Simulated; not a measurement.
# ZrP2: what a guessed cell relaxes into, part 3 of 3

Where does this trial cell of ZrP2 go when cell and atoms are let free?

DFT PBE, scalar-relativistic, plane waves, PAW. Earlier steps stand in the parts before.

## (4) Coarse relaxation, continued

The end of the coarse run is made exact in the group found at a tolerance of 0.06 Å and reduced to its primitive cell.

input.yaml

```yaml
crystal:
  lattice:
    - [4.1227437252, 0.0, 0.0]
    - [-2.0613718626, 3.5704007993, 0.0]
    - [0.0, 0.0, 3.3512599172]
  atoms:
    - { symbol: Zr, position: [0.0, 0.0, 0.0] }
    - { symbol: P, position: [0.3333333333, 0.6666666667, 0.5] }
    - { symbol: P, position: [0.6666666667, 0.3333333333, 0.5] }
basis:
  ecutwfc: 420
kpoints:
  mp_grid: { grid: [6, 6, 6] }
hamiltonian:
  xc: pbe
scf:
  occupations: { method: gaussian, width: 0.1 }
  lower_state_search: "off"
output:
  forces: true
  stress: true
  eigenvalues: true
relax:
  adjacent_minimum: "off"
  f_tol: 0.04
  max_steps: 70
  cell: { stress_tol: 0.4 }
```

The run is started by

```
$ dft run input.yaml --threads 1 --pin off --max-ram 2560MiB --backend cpu --events-out ev --progress --plain --runs-dir out
```

The log of the run, shortened:

```text
[...]
relax step   4: F+E_penalty+E_count = -5696.35402735 eV  Δ(F+E_penalty+E_count) = -2.493e-5 eV  max|allowed force component| = 5.921e-16 eV/Å  Δτ_max = 0.0000 Å  P = +0.013 GPa  Ω = 49.463 Å³  stress off target by 2.21e-2 GPa  SCF on the basis re-selected at this cell (its energy is not [...]
SCF converged after 7 iterations
Free energy (F): -5696.354027 eV
[...]
E sigma→0 (E₀):  -5696.347625 eV
[...]
  cell:  # Å, volume = 49.4629 Å³
    - [4.123290754371668, 0.0, 0.0]
    - [-2.061645377185834, 3.570874540475367, 0.0]
    - [0.0, 0.0, 3.359391578126684]
  atoms:
    - { symbol: Zr, position: [-7.230143428570506e-36, 1.7980520513369165e-35, 0.0] }
    - { symbol: P, position: [0.3333333333333333, 0.6666666666666666, 0.5] }
    - { symbol: P, position: [0.6666666666666666, 0.3333333333333333, 0.5] }
```

Run time: 5 s. Hardware: 1 thread of Arm Neoverse V2, shared host; peak memory 0.32 GiB.

## (5) Spin check on a coarse mesh

input.yaml

```yaml
crystal:
  lattice:
    - [4.1232907544, 0.0, 0.0]
    - [-2.0616453772, 3.5708745405, 0.0]
    - [0.0, 0.0, 3.3593915781]
  atoms:
    - { symbol: Zr, position: [0.0, 0.0, 0.0], spin: 1.0 }
    - { symbol: P, position: [0.3333333333, 0.6666666667, 0.5] }
    - { symbol: P, position: [0.6666666667, 0.3333333333, 0.5] }
basis:
  ecutwfc: 420
kpoints:
  mp_grid: { grid: [6, 6, 6] }
hamiltonian:
  xc: pbe
scf:
  occupations: { method: gaussian, width: 0.1 }
  lower_state_search: "off"
output:
  forces: true
  stress: true
  eigenvalues: true
  populations: true
magnetization:
  spin_polarized: true
```

The run is started by

```
$ dft run input.yaml --threads 1 --pin off --max-ram 2560MiB --backend cpu --events-out ev --progress --plain --runs-dir out
```

The log of the run, shortened:

```text
[...]
SCF converged after 17 iterations
Magnetization: -0.0000 μB (11.0000 up, 11.0000 down)
Absolute magnetization: 0.0000 μB (∫|ρ↑−ρ↓|, with the PAW one-centre terms)
Spin contamination: 0.0000 ħ² per cell (⟨S²⟩ above its minimum at these occupations)
[...]
  P = ⅓ Tr σ = 0.0131 GPa (0.131 kbar)
--- Band table (eV; the first three rows and the last of 56) ---
  k-point 0 ↑: bands = ["-36.0158", "-14.0430", "-14.0430", "-13.8825", "-1.2748", "7.4046", "7.6818", "7.6818", "11.2947", "11.3435", "12.8508", "12.8508", "15.1205", "15.1205", "16.5864", "16.5864"]
[...]
--- Löwdin populations: 3 sites ---
  site symbol       q [e]    m [muB]
     0     Zr     11.5868    -0.0000
     1      P      5.0613    -0.0000
     2      P      5.0613    -0.0000
  spilling = 0.013207 (of n_electrons = 22.000000)
```

Run time: 4.8 s. Hardware: 1 thread of Arm Neoverse V2, shared host; peak memory 0.32 GiB.

Per atom:

```tsv
atom	Löwdin electrons
Zr1	11.59
P2	5.06
P3	5.06
```

The Löwdin counts miss 0.29 of the 22 electrons, which the atomic orbitals do not span, so they are no charges.

The same cell is solved with trial moments on Zr. The largest site moment that stays is 0.00 μB and the cell's total 0.00 μB. The workflow keeps spin only above 0.25 μB on a site, so the next run goes without spin.

## (6) Full relaxation

The end of the coarse run is made exact in the group found at a tolerance of 0.06 Å and reduced to its primitive cell.

input.yaml

```yaml
crystal:
  lattice:
    - [4.1232907544, 0.0, 0.0]
    - [-2.0616453772, 3.5708745405, 0.0]
    - [0.0, 0.0, 3.3593915781]
  atoms:
    - { symbol: Zr, position: [0.0, 0.0, 0.0] }
    - { symbol: P, position: [0.3333333333, 0.6666666667, 0.5] }
    - { symbol: P, position: [0.6666666667, 0.3333333333, 0.5] }
basis:
  ecutwfc: 420
kpoints:
  mp_grid: { grid: [12, 12, 14] }
hamiltonian:
  xc: pbe
scf:
  occupations: { method: gaussian, width: 0.1 }
output:
  forces: true
  stress: true
  eigenvalues: true
relax:
  adjacent_minimum: "off"
  f_tol: 0.01
  max_steps: 80
  cell: { stress_tol: 0.05 }
```

The run is started by

```
$ dft run input.yaml --threads 1 --pin off --max-ram 2560MiB --backend cpu --events-out ev --progress --plain --runs-dir out
```

The log of the run:

```text
Warning: RAYON_NUM_THREADS=1 ignored (pool sized by the plan → 1); use --threads N
Engine: dft, aarch64-unknown-linux-gnu
Pseudopotentials: kind: paw
Pseudopotential: Zr, paw, valence charge 12, recommended cutoff 420 eV (normal), Zr.paw
Pseudopotential: P, paw, valence charge 5, recommended cutoff 420 eV (normal), P.paw
Functional definition: PBE
  parameter kappa = 0.804
  parameter beta = 0.06672455060314922
  exchange = pbe_x(kappa = kappa, mu = beta*pi^2/3)
  correlation = pbe_c(beta = beta)
Crystal: 3 atoms, lattice volume = 49.463 Å³
Basis set: ecut = 420 eV, 971 PW (Γ), exchange–correlation on 60×60×48 points (8 copies of the dense FFT grid, shifted against one another)
Bands: 15, of which v1, the nominal top of the filled ones, is band 11 counted from 1 (10 counted from 0)
Symmetry: 24 space group operations
Space group: P6/mmm (ITA 191), of the structure as read, at distance tolerance 3.7e-5 Å
k-points: 152 of 2016
Non-local potential: Zr, projectors of the file, l = 0: 3, l = 1: 2, l = 2: 2, l = 3: 2
Non-local potential: P, projectors of the file, l = 0: 2, l = 1: 2, l = 2: 2
PAW form: soft (Blöchl's): semilocal exchange-correlation on the pseudo side does not see the compensation charge
PAW one-centre angular grid: Zr, 590 points (default); XC on 64 Gauss nodes
PAW one-centre angular grid: P, 110 points (default); XC on 64 Gauss nodes
Initial density: superposition of atomic densities (neutral atoms: chi_scale 0, normalization atom), corrected by the library's trained network
Initial wavefunctions: pseudopotential atomic-orbital guess
Functional: x = pbe(κ = 0.804, μ = 0.2195149727645171), c = pbe(β = 0.06672455060314922)
SCF iter   1: F=—  HF=-5696.333370 eV  |F-HF|=—  |Δ(HF+E_count)|=         —  Δρ=6.74e-3  dr2=2.59e-2  ethr=1.77e-3  ⟨swp⟩=5.4  Hψ=12915  notcnv=0
preconditioner: auto → none  [metal: Δε(μ)=0.018 eV  Ē_g=7.632 eV  σ=0.100 eV  W_gap=0.10  n_scr=8 (ndim 8)  ℏωp=19.8 eV  f_vac=0.000  D(μ)=2.06/eV (n_scr^D=20)  sad-step TF]
SCF iter   2: F=—  HF=-5696.328116 eV  |F-HF|=—  |Δ(HF+E_count)|=   5.25e-3  Δρ=3.69e-3  dr2=9.92e-3  ethr=1.18e-4  ⟨swp⟩=1.0  Hψ=3496  notcnv=0
SCF iter   3: F=—  HF=-5696.325806 eV  |F-HF|=—  |Δ(HF+E_count)|=   2.31e-3  Δρ=3.93e-4  dr2=1.23e-4  ethr=4.51e-5  ⟨swp⟩=2.5  Hψ=3477  notcnv=0
SCF iter   4: F=—  HF=-5696.325779 eV  |F-HF|=—  |Δ(HF+E_count)|=   2.68e-5  Δρ=1.08e-4  dr2=2.91e-6  ethr=5.57e-7  ⟨swp⟩=2.1  Hψ=3431  notcnv=0
SCF iter   5: F=—  HF=-5696.325772 eV  |F-HF|=—  |Δ(HF+E_count)|=   6.98e-6  Δρ=2.29e-5  dr2=1.28e-7  ethr=1.32e-8  ⟨swp⟩=2.2  Hψ=3945  notcnv=0
SCF iter   6: F=-5696.325772 eV  HF=-5696.325772 eV  |F-HF|=1.15e-9  |Δ(HF+E_count)|=   9.84e-8  Δρ=2.64e-6  dr2=1.71e-9  ethr=4.55e-10  ⟨swp⟩=5.8  Hψ=11154  notcnv=0
SCF 1 converged in 6 iterations: F = -5696.325772 eV  dr2 = 1.71e-9
relax step   1: F+E_penalty+E_count = -5696.32577192 eV  Δ(F+E_penalty+E_count) = +0.000e0 eV  max|allowed force component| = 7.155e-16 eV/Å  Δτ_max = 0.0000 Å  P = +0.021 GPa  Ω = 49.463 Å³  (6 SCF iters, dr2 threshold 1.00e-7 eV, accepted)
Crystal: 3 atoms, lattice volume = 49.982 Å³
Initial density: handed on by an earlier stage of this run
Initial wavefunctions: those handed on with the density
iter 1 solved again at ethr=8.57e-6 eV; its pass at ethr=3.10e-3 eV (dr2=1.89e-3 eV) is discarded
SCF iter   1: F=—  HF=-5696.325840 eV  |F-HF|=—  |Δ(HF+E_count)|=         —  Δρ=1.35e-3  dr2=1.75e-3  ethr=8.57e-6  ⟨swp⟩=1.5  Hψ=15642  notcnv=0
preconditioner: auto → none  [metal: Δε(μ)=0.009 eV  Ē_g=7.571 eV  σ=0.100 eV  W_gap=0.05  n_scr=8 (ndim 8)  ℏωp=19.7 eV  f_vac=0.000  D(μ)=1.95/eV (n_scr^D=20)]
SCF iter   2: F=—  HF=-5696.325356 eV  |F-HF|=—  |Δ(HF+E_count)|=   4.83e-4  Δρ=3.73e-4  dr2=5.77e-5  ethr=7.97e-6  ⟨swp⟩=2.3  Hψ=3016  notcnv=0
SCF iter   3: F=—  HF=-5696.325339 eV  |F-HF|=—  |Δ(HF+E_count)|=   1.75e-5  Δρ=1.28e-4  dr2=4.60e-6  ethr=2.62e-7  ⟨swp⟩=2.2  Hψ=2850  notcnv=0
iter 4 did not close the SCF: its close was put off for the readings that it lacked (scf_convergence_deferred on its scf_iter line)
SCF iter   4: F=-5696.325339 eV  HF=-5696.325339 eV  |F-HF|=1.33e-8  |Δ(HF+E_count)|=   1.27e-7  Δρ=1.37e-5  dr2=9.23e-8  ethr=2.09e-8  ⟨swp⟩=2.1  Hψ=3331  notcnv=0
iter 5 did not close the SCF: its close was put off for the readings that it lacked (scf_convergence_deferred on its scf_iter line)
SCF iter   5: F=-5696.325339 eV  HF=-5696.325339 eV  |F-HF|=6.04e-10  |Δ(HF+E_count)|=   3.21e-9  Δρ=2.89e-6  dr2=2.16e-9  ethr=4.20e-10  ⟨swp⟩=2.5  Hψ=3885  notcnv=0
SCF iter   6: F=-5696.325339 eV  HF=-5696.325339 eV  |F-HF|=9.09e-12  |Δ(HF+E_count)|=   1.03e-9  Δρ=3.99e-7  dr2=5.49e-11  ethr=9.80e-12  ⟨swp⟩=1.9  Hψ=8298  notcnv=0
the search or the solves at the SCF's close seem to have found levels that the self-consistency loop had missed (the run counts 1). By its estimate they hold under 1e-12 electrons; where the run keeps them, the occupations were computed again with them
SCF 2 converged in 6 iterations: F = -5696.325339 eV  dr2 = 5.49e-11
relax step   2: F+E_penalty+E_count = -5696.32533905 eV  Δ(F+E_penalty+E_count) = +4.329e-4 eV  max|allowed force component| = 7.401e-17 eV/Å  Δτ_max = 0.0000 Å  P = -1.213 GPa  Ω = 49.982 Å³  energy of the carried Pulay correction = -1.075e-4 eV  (6 SCF iters, dr2 threshold 3.00e-7 eV, rejected (line search))
Crystal: 3 atoms, lattice volume = 49.618 Å³
iter 1 solved again at ethr=1.82e-6 eV; its pass at ethr=3.10e-3 eV (dr2=4.01e-4 eV) is discarded
SCF iter   1: F=—  HF=-5696.327503 eV  |F-HF|=—  |Δ(HF+E_count)|=         —  Δρ=6.39e-4  dr2=4.16e-4  ethr=1.82e-6  ⟨swp⟩=2.2  Hψ=15237  notcnv=0
preconditioner: auto → none  [metal: Δε(μ)=0.006 eV  Ē_g=7.581 eV  σ=0.100 eV  W_gap=0.03  n_scr=8 (ndim 8)  ℏωp=19.7 eV  f_vac=0.000  D(μ)=2.04/eV (n_scr^D=20)]
SCF iter   2: F=—  HF=-5696.327387 eV  |F-HF|=—  |Δ(HF+E_count)|=   1.17e-4  Δρ=1.67e-4  dr2=1.24e-5  ethr=1.82e-6  ⟨swp⟩=2.4  Hψ=3119  notcnv=0
SCF iter   3: F=—  HF=-5696.327376 eV  |F-HF|=—  |Δ(HF+E_count)|=   1.07e-5  Δρ=5.68e-5  dr2=9.97e-7  ethr=5.64e-8  ⟨swp⟩=2.2  Hψ=3354  notcnv=0
SCF iter   4: F=—  HF=-5696.327375 eV  |F-HF|=—  |Δ(HF+E_count)|=   5.50e-7  Δρ=7.23e-6  dr2=2.48e-8  ethr=4.53e-9  ⟨swp⟩=2.4  Hψ=3630  notcnv=0
SCF iter   5: F=—  HF=-5696.327375 eV  |F-HF|=—  |Δ(HF+E_count)|=  7.46e-11  Δρ=1.38e-6  dr2=5.06e-10  ethr=1.13e-10  ⟨swp⟩=2.4  Hψ=3691  notcnv=0
SCF iter   6: F=-5696.327375 eV  HF=-5696.327375 eV  |F-HF|=9.09e-13  |Δ(HF+E_count)|=  2.18e-10  Δρ=2.02e-7  dr2=1.31e-11  ethr=1.00e-12  ⟨swp⟩=6.9  Hψ=12251  notcnv=0
SCF 3 converged in 6 iterations: F = -5696.327375 eV  dr2 = 1.31e-11
relax step   3: F+E_penalty+E_count = -5696.32737535 eV  Δ(F+E_penalty+E_count) = -1.603e-3 eV  max|allowed force component| = 1.826e-15 eV/Å  Δτ_max = 0.0000 Å  P = -0.357 GPa  Ω = 49.618 Å³  energy of the carried Pulay correction = -3.567e-5 eV  (6 SCF iters, accepted)
Basis set: ecut = 420 eV, 947 PW (Γ), exchange–correlation on 60×60×48 points (8 copies of the dense FFT grid, shifted against one another)
iter 1 solved again at ethr=5.15e-8 eV; its pass at ethr=3.10e-3 eV (dr2=1.13e-5 eV) is discarded
SCF iter   1: F=—  HF=-5696.327686 eV  |F-HF|=—  |Δ(HF+E_count)|=         —  Δρ=1.80e-4  dr2=1.23e-5  ethr=5.15e-8  ⟨swp⟩=3.1  Hψ=15639  notcnv=0
preconditioner: auto → none  [metal: Δε(μ)=0.012 eV  Ē_g=7.611 eV  σ=0.100 eV  W_gap=0.07  n_scr=8 (ndim 8)  ℏωp=19.8 eV  f_vac=0.000  D(μ)=2.00/eV (n_scr^D=20)]
SCF iter   2: F=—  HF=-5696.327676 eV  |F-HF|=—  |Δ(HF+E_count)|=   9.70e-6  Δρ=7.88e-5  dr2=1.64e-6  ethr=5.15e-8  ⟨swp⟩=2.1  Hψ=3075  notcnv=0
iter 3 did not close the SCF: its close was put off for the readings that it lacked (scf_convergence_deferred on its scf_iter line)
SCF iter   3: F=-5696.327676 eV  HF=-5696.327676 eV  |F-HF|=2.01e-10  |Δ(HF+E_count)|=   1.09e-8  Δρ=1.84e-5  dr2=9.04e-8  ethr=7.45e-9  ⟨swp⟩=1.0  Hψ=2280  notcnv=0
iter 4 did not close the SCF: its close was put off for the readings that it lacked (scf_convergence_deferred on its scf_iter line)
SCF iter   4: F=-5696.327676 eV  HF=-5696.327676 eV  |F-HF|=5.82e-11  |Δ(HF+E_count)|=   8.74e-9  Δρ=1.57e-6  dr2=9.56e-10  ethr=4.11e-10  ⟨swp⟩=2.2  Hψ=3403  notcnv=0
iter 5 did not close the SCF: its close was put off for the readings that it lacked (scf_convergence_deferred on its scf_iter line)
SCF iter   5: F=-5696.327676 eV  HF=-5696.327676 eV  |F-HF|=3.64e-12  |Δ(HF+E_count)|=  1.91e-10  Δρ=4.15e-7  dr2=4.09e-11  ethr=4.34e-12  ⟨swp⟩=2.3  Hψ=3877  notcnv=0
SCF iter   6: F=-5696.327676 eV  HF=-5696.327676 eV  |F-HF|=9.09e-13  |Δ(HF+E_count)|=  1.09e-11  Δρ=4.48e-8  dr2=6.71e-13  ethr=1.00e-12  ⟨swp⟩=1.6  Hψ=6500  notcnv=0
SCF 4 converged in 6 iterations: F = -5696.327676 eV  dr2 = 6.71e-13
relax step   4: F+E_penalty+E_count = -5696.32767643 eV  Δ(F+E_penalty+E_count) = -3.011e-4 eV  max|allowed force component| = 5.921e-16 eV/Å  Δτ_max = 0.0000 Å  P = +0.017 GPa  Ω = 49.463 Å³  energy of the carried Pulay correction = -9.596e-6 eV  (6 SCF iters, dr2 threshold 3.00e-7 eV, accepted)
Initial wavefunctions: pseudopotential atomic-orbital guess (no wavefunctions were taken with the density)
iter 1 solved again at ethr=3.33e-8 eV; its pass at ethr=3.10e-3 eV (dr2=7.33e-6 eV) is discarded
SCF iter   1: F=—  HF=-5696.327701 eV  |F-HF|=—  |Δ(HF+E_count)|=         —  Δρ=1.20e-5  dr2=5.67e-9  ethr=3.33e-8  ⟨swp⟩=3.1  Hψ=20159  notcnv=0
preconditioner: auto → none  [metal: Δε(μ)=0.012 eV  Ē_g=7.610 eV  σ=0.100 eV  W_gap=0.07  n_scr=8 (ndim 8)  ℏωp=19.8 eV  f_vac=0.000  D(μ)=2.00/eV (n_scr^D=20)]
SCF iter   2: F=—  HF=-5696.327694 eV  |F-HF|=—  |Δ(HF+E_count)|=   6.64e-6  Δρ=6.03e-6  dr2=1.34e-9  ethr=2.58e-11  ⟨swp⟩=2.3  Hψ=3962  notcnv=0
SCF iter   3: F=—  HF=-5696.327694 eV  |F-HF|=—  |Δ(HF+E_count)|=   2.85e-8  Δρ=3.89e-7  dr2=3.46e-11  ethr=6.11e-12  ⟨swp⟩=2.0  Hψ=3678  notcnv=0
iter 4 did not close the SCF: its close was put off for the readings that it lacked (scf_convergence_deferred on its scf_iter line)
SCF iter   4: F=-5696.327694 eV  HF=-5696.327694 eV  |F-HF|=1.82e-12  |Δ(HF+E_count)|=  7.82e-11  Δρ=6.68e-8  dr2=6.09e-13  ethr=1.00e-12  ⟨swp⟩=1.0  Hψ=2280  notcnv=0
iter 5 did not close the SCF: its close was put off for the readings that it lacked (scf_convergence_deferred on its scf_iter line)
SCF iter   5: F=-5696.327694 eV  HF=-5696.327694 eV  |F-HF|=9.09e-13  |Δ(HF+E_count)|=  1.82e-12  Δρ=1.75e-8  dr2=5.65e-14  ethr=1.00e-12  ⟨swp⟩=1.0  Hψ=2280  notcnv=0
iter 6 did not close the SCF: its close was put off for the readings that it lacked (scf_convergence_deferred on its scf_iter line)
SCF iter   6: F=-5696.327694 eV  HF=-5696.327694 eV  |F-HF|=9.09e-13  |Δ(HF+E_count)|=  9.09e-13  Δρ=3.58e-9  dr2=6.25e-15  ethr=1.00e-12  ⟨swp⟩=1.0  Hψ=2280  notcnv=0
iter 7 did not close the SCF: its close was put off for the readings that it lacked (scf_convergence_deferred on its scf_iter line)
SCF iter   7: F=-5696.327694 eV  HF=-5696.327694 eV  |F-HF|=0.00e0  |Δ(HF+E_count)|=    0.00e0  Δρ=4.46e-10  dr2=1.33e-16  ethr=1.00e-12  ⟨swp⟩=1.0  Hψ=2280  notcnv=0
SCF iter   8: F=-5696.327694 eV  HF=-5696.327694 eV  |F-HF|=9.09e-13  |Δ(HF+E_count)|=  9.09e-13  Δρ=1.05e-10  dr2=7.39e-18  ethr=1.00e-12  ⟨swp⟩=2.8  Hψ=8483  notcnv=0
SCF 5 converged in 8 iterations: F = -5696.327694 eV  dr2 = 7.39e-18
relax step   5: F+E_penalty+E_count = -5696.32769391 eV  Δ(F+E_penalty+E_count) = -1.748e-5 eV  max|allowed force component| = 5.921e-16 eV/Å  Δτ_max = 0.0000 Å  P = +0.017 GPa  Ω = 49.463 Å³  stress off target by 1.83e-2 GPa  SCF on the basis re-selected at this cell (its energy is not comparable with the rows above)  (8 SCF iters)
basis re-selected at this cell: Δ(F+E_penalty+E_count) = -1.748e-5 eV, ΔP = +0.001 GPa vs the last step (what re-selecting the basis moved, of the pressure what is left beyond the Pulay correction that the steps carried, after the strain that the cell walked since its last selection, with what the two solves' SCF thresholds leave and, on support functions, any second-order correction that the steps lacked; it is no measure of the basis error at this ecutwfc). This SCF's stress stands 1.83e-2 GPa from its target on what of the cell is left free (relax.cell.stress_tol is 5.00e-2 GPa) and its largest allowed force component is 5.92e-16 eV/Å (relax.f_tol is 1.00e-2 eV/Å): within both
SCF converged after 8 iterations
Free energy (F): -5696.327694 eV
Harris-Foulkes:  -5696.327694 eV  (|F-HF|=9.09e-13)
Internal energy: -5696.317677 eV  (E = F + TS)
E sigma→0 (E₀):  -5696.322685 eV
Entropy (-TS):   -0.010017 eV (-3.339 meV/atom)
Fermi energy:    13.660611 eV
--- Per-component energies (eV) ---
  E_band       = -46.459760
  E_kinetic    = 477.418023
  E_local      = -708.948808  (includes V_loc(G=0)·N_el)
  E_nonlocal   = 146.887397
  E_hartree    = 224.546361
  E_xc         = -287.114392
  E_vxc        = -315.948913  (∫ρ·V_xc dr)
  E_paw        = -4092.365718  (= ΣΔE_a)
  E_vpaw       = -94.960213  (= ΣTr[D̂ρ^β])
  E_aug_tail   = 0.000032  (compensation charges beyond the density's cutoff)
  E_ewald      = -1456.740572
  E_smearing   = -0.010017  (= −TS)
  E_closure    = 0.000000  (closes the sum)
  Σ components = -5696.327694   (vs F -5696.327694, Δ=0.00e0)
--- Forces (eV/Å), atoms counted from 1 ---
  atom   1  Zr     0.00000000    -0.00000000     0.00000000
  atom   2  P      0.00000000    -0.00000000     0.00000000
  atom   3  P     -0.00000000     0.00000000     0.00000000
  max |Σ_I F_I| component: 7.40e-17 eV/Å
--- Stress (GPa, compression-positive) ---
        0.018322       0.000000       0.000000
        0.000000       0.018322       0.000000
        0.000000       0.000000       0.015742
  P = ⅓ Tr σ = 0.0175 GPa (0.175 kbar)
--- Band table (eV; the first three rows and the last of 152) ---
  k-point 0: bands = ["-36.0446", "-14.0630", "-14.0630", "-13.9321", "-1.2963", "7.5291", "7.7106", "7.7106", "11.1591", "11.3269", "12.8807", "12.8807", "15.0498", "15.0498", "16.5144"]
  k-point 1: bands = ["-36.0434", "-14.0610", "-14.0610", "-13.9502", "-1.2445", "7.5724", "7.7562", "7.7562", "10.3707", "11.9672", "12.5979", "12.5979", "15.4106", "15.4106", "16.2827"]
  k-point 2: bands = ["-36.0399", "-14.0554", "-14.0554", "-14.0006", "-1.0947", "7.6992", "7.8903", "7.8903", "9.3824", "12.0428", "12.0428", "12.6542", "15.6918", "15.6918", "16.1402"]
  k-point 151: bands = ["-36.0154", "-14.2500", "-14.0742", "-14.0742", "1.9681", "1.9681", "7.1781", "8.7270", "8.7270", "13.1105", "13.1105", "13.8393", "16.0413", "16.0413", "17.4046"]
--- Relaxed structure (4 steps of the walk, 3 accepted, 1 SCFs on fresh bases) ---
  F+E_penalty+E_count = -5696.32769391 eV   max|allowed force component| = 5.921e-16 eV/Å   (the final SCF, on the basis selected at the relaxed cell)
  cell:  # Å, volume = 49.4628 Å³
    - [4.106146428607363, 0.0, 0.0]
    - [-2.0530732143036814, 3.5560271188327217, 0.0]
    - [0.0, 0.0, 3.3874986044174142]
  atoms:
    - { symbol: Zr, position: [-5.444340511465798e-36, -1.3483601303713036e-35, 0.0] }
    - { symbol: P, position: [0.33333333333333326, 0.6666666666666665, 0.49999999999999994] }
    - { symbol: P, position: [0.6666666666666665, 0.33333333333333326, 0.49999999999999994] }
```

Wall time 28 s (1 thread of Arm Neoverse V2, shared host); peak memory 0.4 GiB.

Step by step:

```
step  E - E(step 1) (eV/cell)  largest force component (eV/Å)  pressure (GPa)  volume (Å³)
   1                   0.0000                          0.0000            0.02        49.46
   2                   0.0004                          0.0000           -1.21        49.98
   3                  -0.0016                          0.0000           -0.36        49.62
   4                  -0.0019                          0.0000            0.02        49.46
   5                  -0.0019                          0.0000            0.02        49.46
```

Step 1 is the start. Step 5 repeats the geometry before it on a plane-wave basis chosen anew for that cell, so its energy need not be comparable with the rows above. Step 2 was tried and not accepted.

|  | before | after | change |
| --- | --- | --- | --- |
| a (Å) | 4.123 | 4.106 | -0.4 % |
| b (Å) | 4.123 | 4.106 | -0.4 % |
| c (Å) | 3.359 | 3.387 | +0.8 % |
| volume (Å³/atom) | 16.49 | 16.49 | 0.0 % |
| shortest distance (Å) | 2.381 | 2.371 | -0.4 % |
| space group (0.01 Å) | P6/mmm | P6/mmm | same |

Forces and stress were held to the start's 24 operations: a distortion of lower symmetry was not tested.

## (7) Results

What follows sums up all 3 parts. Changes of volume or cell count from the first structure of part 1.

```
                              quantity                                                                       value
symmetry at the end (tolerance 0.05 Å)                                                space group P6/mmm (No. 191)
                     conventional cell  a = 4.106 Å, b = 4.106 Å, c = 3.387 Å, α = 90.00°, β = 90.00°, γ = 120.00°
                                volume                                                               16.49 Å³/atom
     energy over the elements, black P                                                               -0.38 eV/atom
                       gap on the mesh                                                                none (metal)
```

What this shows: The space group P6/mmm (No. 191) is kept, and the volume per atom grows by 0.7 % from the first guess. It lies below the elements, which doesn't yet make it stable: competing phases were not computed in this session. No finished test with a distortion of lower symmetry is shown, so the end may be a saddle point. Other magnetic orders were not searched.
